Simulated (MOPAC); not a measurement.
# CH8Ge2OSi (SMILES [CH3][GeH]1[O][GeH2][SiH2]1): PM7-TS

Aim: the energy difference between two shapes of CH8Ge2OSi at PM7-TS, from 2 runs. 

Program for the calculation: MOPAC 23.2.5.

4 further runs of the same task are left out: 4 set aside as unsound or not needed.

## (1) The molecule

CH8Ge2OSi: 13 atoms, total charge 0, spin state singlet. SMILES: `[CH3][GeH]1[O][GeH2][SiH2]1`. Geometry: a rough force-field guess.

Bond lengths: C1–Ge2 1.881 Å, Ge2–O3 1.793 Å, O3–Ge4 1.894 Å, Ge2–Si5 2.268 Å, Ge4–Si5 2.273 Å, C1–H6 1.170 Å, C1–H7 1.121 Å, C1–H8 1.077 Å, Ge2–H9 1.506 Å, Ge4–H10 1.492 Å, Ge4–H11 1.603 Å, Si5–H12 1.469 Å, Si5–H13 1.521 Å. Some angles: C1–Ge2–O3 109.2°, C1–Ge2–Si5 111.9°, O3–Ge2–Si5 92.6°, Ge2–O3–Ge4 100.3°, O3–Ge4–Si5 89.9°, Ge2–Si5–Ge4 77.2°, C1–Ge2–H9 115.6°, O3–Ge2–H9 112.3°, Si5–Ge2–H9 113.0°, Ge2–C1–H6 111.0°.

## (2) The energy at PM7-TS

Contents of ch8ge2osi.mop:

```
pm7-ts singlet 1scf precise mullik aux(precision=9) threads=1
CH8Ge2OSi, PM7-TS

C     0.000000  0    0.000000  0    0.000000  0   0   0   0
Ge    1.880732  1    0.000000  0    0.000000  0   1   0   0
O     1.793421  1  109.185200  1    0.000000  0   2   1   0
Ge    1.893976  1  100.307860  1 -115.927870  1   3   2   1
Si    2.268024  1   92.620930  1   -1.671800  1   2   3   4
H     1.170219  1  111.038310  1  170.260530  1   1   2   3
H     1.121386  1  105.086010  1  120.638080  1   1   6   2
H     1.077396  1  110.560560  1 -114.094460  1   1   7   6
H     1.506342  1  112.254830  1  114.538740  1   2   3   4
H     1.491677  1  112.341550  1 -116.367210  1   4   3   2
H     1.603330  1  116.626040  1  123.496030  1   4  10   3
H     1.468732  1  115.051810  1   -6.432160  1   5   2   9
H     1.520997  1  120.298630  1  136.874070  1   5  12   4
```

Run with:

```console
$ mopac ch8ge2osi.mop
```

ch8ge2osi.out:

```text
MOPAC v23.2.5
PM7-TS CALCULATION RESULTS

 *  PM7-TS     - Calculate barrier height using PM7-TS
 *  SINGLET    - SPIN STATE DEFINED AS A SINGLET
 *  PRECISE    - TIGHTER CRITERIA TO BE USED
 *  1SCF       - DO 1 SCF AND THEN STOP
 *  THREADS=1  - MULTI-THREADING NOT USED
 *  AUX        - OUTPUT AUXILIARY INFORMATION
 *  MULLIK     - THE MULLIKEN ANALYSIS TO BE PERFORMED
pm7-ts singlet 1scf precise mullik aux(precision=9) threads=1
 CH8Ge2OSi, PM7-TS

  ATOM    CHEMICAL      BOND LENGTH      BOND ANGLE     TWIST ANGLE
 NUMBER    SYMBOL       (ANGSTROMS)      (DEGREES)       (DEGREES)
   (I)                     NA:I           NB:NA:I       NC:NB:NA:I       NA    NB    NC
     1       C          0.00000000       0.0000000       0.0000000        0     0     0
     2      Ge          1.88073200  *    0.0000000       0.0000000        1     0     0
     3       O          1.79342100  *  109.1852000  *    0.0000000        2     1     0
     4      Ge          1.89397600  *  100.3078600  * -115.9278700  *     3     2     1
     5      Si          2.26802400  *   92.6209300  *   -1.6718000  *     2     3     4
     6       H          1.17021900  *  111.0383100  *  170.2605300  *     1     2     3
     7       H          1.12138600  *  105.0860100  *  120.6380800  *     1     6     2
     8       H          1.07739600  *  110.5605600  * -114.0944600  *     1     7     6
     9       H          1.50634200  *  112.2548300  *  114.5387400  *     2     3     4
    10       H          1.49167700  *  112.3415500  * -116.3672100  *     4     3     2
    11       H          1.60333000  *  116.6260400  *  123.4960300  *     4    10     3
    12       H          1.46873200  *  115.0518100  *   -6.4321600  *     5     2     9
    13       H          1.52099700  *  120.2986300  *  136.8740700  *     5    12     4

          CARTESIAN COORDINATES

    NO.       ATOM           X           Y           Z

     1         C          0.0000      0.0000      0.0000
     2        Ge          1.8807      0.0000      0.0000
     3         O          2.4701      1.6938      0.0000
     4        Ge          3.3510      1.7462     -1.6758
     5        Si          2.7257     -0.4038     -2.0656
     6         H         -0.4201     -1.0765     -0.1848
     7         H         -0.4102      0.6213     -0.8386
     8         H         -0.4074      0.3222      0.9440
     9         H          2.5314     -0.8304      1.0752
    10         H          4.8175      1.9816     -1.5385
    11         H          2.5389      2.7846     -2.5884
    12         H          3.8891     -1.2998     -2.0974
    13         H          1.6204     -0.5445     -3.1009

           Empirical Formula: C H8 O Ge2 Si  =    13 atoms

      MOLECULAR POINT GROUP   :   C1

 SINGLET STATE CALCULATION

      RHF CALCULATION, NO. OF DOUBLY OCCUPIED LEVELS = 15

 -------------------------------------------------------------------------------
 pm7-ts singlet 1scf precise mullik aux(precision=9) threads=1
 CH8Ge2OSi, PM7-TS

     1SCF WAS SPECIFIED, SO BFGS WAS NOT USED
     SCF FIELD WAS ACHIEVED

                              PM7-TS CALCULATION

          FINAL HEAT OF FORMATION =         44.69092 KCAL/MOL =     186.98679 KJ/MOL

 *                    *
 * JOB ENDED NORMALLY *
 *                    *

 TOTAL JOB TIME:             0.02 SECONDS

 == MOPAC DONE ==
```

It took 0.04 s on 1 thread of Arm Neoverse N1, shared host.

## (3) The distorted shape, same level

Contents of mol.mop:

```
pm7-ts 1scf mullik precise aux(precision=6) threads=1

[CH3][GeH]1[O][GeH2][SiH2]1
C     0.000000  0    0.000000  0    0.000000  0   0   0   0
Ge    1.880732  1    0.000000  0    0.000000  0   1   0   0
O     1.771021  1  102.037780  1    0.000000  0   2   1   0
Ge    2.367000  1   85.072720  1 -119.715820  1   3   2   1
Si    2.268024  1  107.849340  1   -1.754520  1   2   3   4
H     1.170219  1  111.038310  1 -175.755850  1   1   2   3
H     1.121386  1  105.086010  1  120.638080  1   1   6   2
H     1.077396  1  110.560560  1 -114.094460  1   1   7   6
H     1.506342  1  105.331950  1  119.192410  1   2   3   4
H     1.491677  1  115.823400  1  113.578630  1   4   5   2
H     1.603330  1  116.626040  1 -135.196360  1   4  10   5
H     1.468732  1  115.051810  1   -6.432160  1   5   2   9
H     1.520997  1  120.298630  1  136.874070  1   5  12   4
```

Run with:

```console
$ mopac mol.mop
```

mol.out, cut to the lines that bear on the results:

```text
MOPAC v23.2.5
PM7-TS CALCULATION RESULTS
[...]
          CARTESIAN COORDINATES
    NO.       ATOM           X           Y           Z
     1         C          0.0000      0.0000      0.0000
     2        Ge          1.8807      0.0000      0.0000
     3         O          2.2501      1.7321      0.0000
     4        Ge          3.3510      1.2894     -2.0481
     5        Si          2.7257     -0.8910     -1.9068
     6         H         -0.4201     -1.0892      0.0808
     7         H         -0.4102      0.4003     -0.9639
     8         H         -0.4074      0.5407      0.8381
     9         H          2.5314     -0.5460      1.2440
    10         H          4.8175      1.5511     -1.9717
    11         H          2.5389      2.0766     -3.1846
[...]
           Empirical Formula: C H8 O Ge2 Si  =    13 atoms
      MOLECULAR POINT GROUP   :   C1
[...]
     SCF FIELD WAS ACHIEVED
[...]
          FINAL HEAT OF FORMATION =         89.31833 KCAL/MOL =     373.70791 KJ/MOL
 *                    *
 * JOB ENDED NORMALLY *
 *                    *
 TOTAL JOB TIME:             0.02 SECONDS
 == MOPAC DONE ==
```

It took 0.04 s on 1 thread of Arm Neoverse N1, shared host.

## (4) Results

At PM7-TS:

| quantity | value |
| --- | --- |
| first shape: heat of formation | 44.7 kcal/mol |
| distorted shape: heat of formation | 89.3 kcal/mol |
| energy change with the atoms displaced | 1.935 eV |

With the atoms displaced the energy rises by 1.94 eV (187 kJ/mol). The first shape isn't relaxed at this level, so the change isn't measured from a minimum.
